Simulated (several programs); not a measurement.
# What each method gives for BiOCl (PbFCl type)

BiOCl built on the PbFCl prototype, relaxed with r2SCAN+rVV10 in the unnamed code, was computed with several methods. Space group P4/nmm (No. 129), tetragonal; conventional cell a = 3.887 Å, c = 7.375 Å, 18.57 Å³ an atom. Around O lie 4 Bi at 2.31 Å and 4 Cl at 3.24 Å; around Bi lie 4 O at 2.31 Å and 4 Cl at 3.05 Å; around Cl lie 4 Bi at 3.05 Å and 4 O at 3.24 Å. Computed, not measured; no magnetism was allowed, and whether the structure is a known phase isn't checked.

```xyz
6
Lattice="3.8867 0.0000 0.0000 0.0000 3.8867 0.0000 0.0000 0.0000 7.3751" Properties=species:S:1:pos:R:3 pbc="T T T"
O     1.9434    1.9434    0.0000
O     0.0000    0.0000    0.0000
Bi    1.9434    0.0000    6.1212
Bi    0.0000    1.9434    1.2539
Cl    1.9434    0.0000    2.5874
Cl    0.0000    1.9434    4.7877
```

Gaps and times are for a single point on this cell; volume and bulk modulus come from each method's own relaxation or energy curve at fixed shape, which is too stiff where a cell has free coordinates or axes. Times are rough, from shared hosts (Arm Neoverse V1), and each method has its own mesh and cell size. A double dagger marks a value from a curve with shape and coordinates held. PM6 (MOPAC), PM7 (MOPAC), GFN1-xTB (tblite), GFN2-xTB (tblite) treat a cluster of cells at its zone centre, which samples few k points: where these miss a band edge, the gap comes out too large for that reason alone. Gaps from k meshes are read at a limited set of points (mesh, symmetry points, PBE's band edges), so each method's own least gap may be somewhat smaller. xTB and the PM methods were fitted mostly to molecules, and can miss a solid's gap by electronvolts. Minimal bases can be far off for gaps. Curves at held shape can't give the bulk modulus of a layered or molecular crystal, so none is listed. GLLB-SC's gap includes the derivative discontinuity. d marks a direct gap, i an indirect one (no mark: not told apart), a dash a value that wasn't computed or didn't pass its checks.

| method | kind | gap (eV) | own volume (Å³/atom) | bulk modulus (GPa) | atoms computed | processor time |
| --- | --- | --- | --- | --- | --- | --- |
| PBE-D3(BJ) | semilocal | – | 18.68 | – | 6 | – |
| r2SCAN+rVV10 | semilocal | – | 18.57 | – | 6 | – |
| PBE-D4 | semilocal | – | 18.70 | – | 6 | – |
| light PBE (260 eV and a coarse mesh) | light plane-wave | 2.59 i | – | – | 6 | 2.1 s |
| GFN1-xTB (tblite) | tight binding | 3.66 | 16.98‡ | – | cluster | – |
| PBE/SZV (CP2K) | small basis | 1.93 i | 21.30‡ | – | 6 | – |
| GFN2-xTB (tblite) | tight binding | 2.78 | 17.57‡ | – | cluster | – |
| PBE | semilocal | 2.61 i | – | – | 6 | – |
| LDA | semilocal | 2.47 i | – | – | 6 | – |
| PBE/DZVP (CP2K) | small basis | 2.45 i | 20.06‡ | – | 6 | – |
| PM6 (MOPAC) | semi-empirical | 5.74 | – | – | cluster | – |
| r2SCAN | semilocal | 3.02 i | – | – | 6 | – |
| GLLB-SC (GPAW) | model potential | 4.43 | – | – | 6 | – |
| PM7 (MOPAC) | semi-empirical | 4.02 | 17.55‡ | – | cluster | – |
| PBE+SOC | semilocal | 2.30 i | – | – | 6 | – |
| PBE0 | hybrid | 4.27 i | – | – | 6 | – |
| HSE06 | hybrid | 3.58 i | – | – | 6 | – |
| Hartree-Fock | exact exchange | 10.02 i | – | – | 6 | – |
| DDH-PBE0 | hybrid | 3.70 i | – | – | 6 | – |

Against HSE06 (3.58 eV) and with closed or daggered gaps left aside, the nearest gap at the points sampled is that of GFN1-xTB (tblite) (+0.08 eV) and the farthest that of Hartree-Fock (+6.44 eV). HSE06 is only a yardstick of convenience, and nearness to it can be luck.

Only the rows marked +SOC include spin-orbit coupling.
